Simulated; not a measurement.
# InCu: the cost of one run

Method: DFT PBE, scalar-relativistic, plane waves, PAW.

### Step 1. The structure to begin with

It takes space group P4/mmm (No. 123, tetragonal). The conventional cell has a = 3.077 Å, b = 3.077 Å, c = 4.033 Å, α = 90.00°, β = 90.00°, γ = 90.00°. In (site symmetry 4/mmm) is surrounded by 8 Cu at 2.97 Å and 4 In at 3.08 Å. Cu (site symmetry 4/mmm) has 8 In at 2.97 Å and 4 Cu at 3.08 Å as nearest neighbours.

Coordinates:

```
In Cu
1.0
     3.07686    0.00000    0.00000
     0.00000    3.07686    0.00000
     0.00000    0.00000    4.03289
In Cu
1 1
Cartesian
  1.5384 1.5384 2.0164
  0.0000 0.0000 0.0000
```

This is candidate A: CuAu (L1_0) type (P4/mmm, No. 123).

(A quick probe on a coarse mesh, which set the mesh and smearing, is not shown.)

### Step 3. A loose first relaxation (candidate A)

input.yaml reads:

```yaml
crystal:
  lattice:
    - [3.0768648414, 0.0, 0.0]
    - [0.0, 3.0768648414, 0.0]
    - [0.0, 0.0, 4.0328907028]
  atoms:
    - { symbol: In, position: [0.5, 0.5, 0.5] }
    - { symbol: Cu, position: [0.0, 0.0, 0.0] }
basis:
  ecutwfc: 420
kpoints:
  mp_grid: { grid: [6, 6, 4] }
hamiltonian:
  xc: pbe
scf:
  occupations: { method: gaussian, width: 0.1 }
  lower_state_search: "off"
output:
  forces: true
  stress: true
  eigenvalues: true
relax:
  adjacent_minimum: "off"
  f_tol: 0.04
  max_steps: 70
  cell: { stress_tol: 0.4 }
```

On the command line:

```
$ dft run input.yaml --threads 1 --pin off --max-ram 2560MiB --backend cpu --events-out ev --progress --plain --runs-dir out
```

**Question.** How long does this run take on 1 thread of Intel Xeon 6975P-C (Granite Rapids), shared host, and how much memory does it need?

About 5.2 s, with a peak of 0.38 GiB.
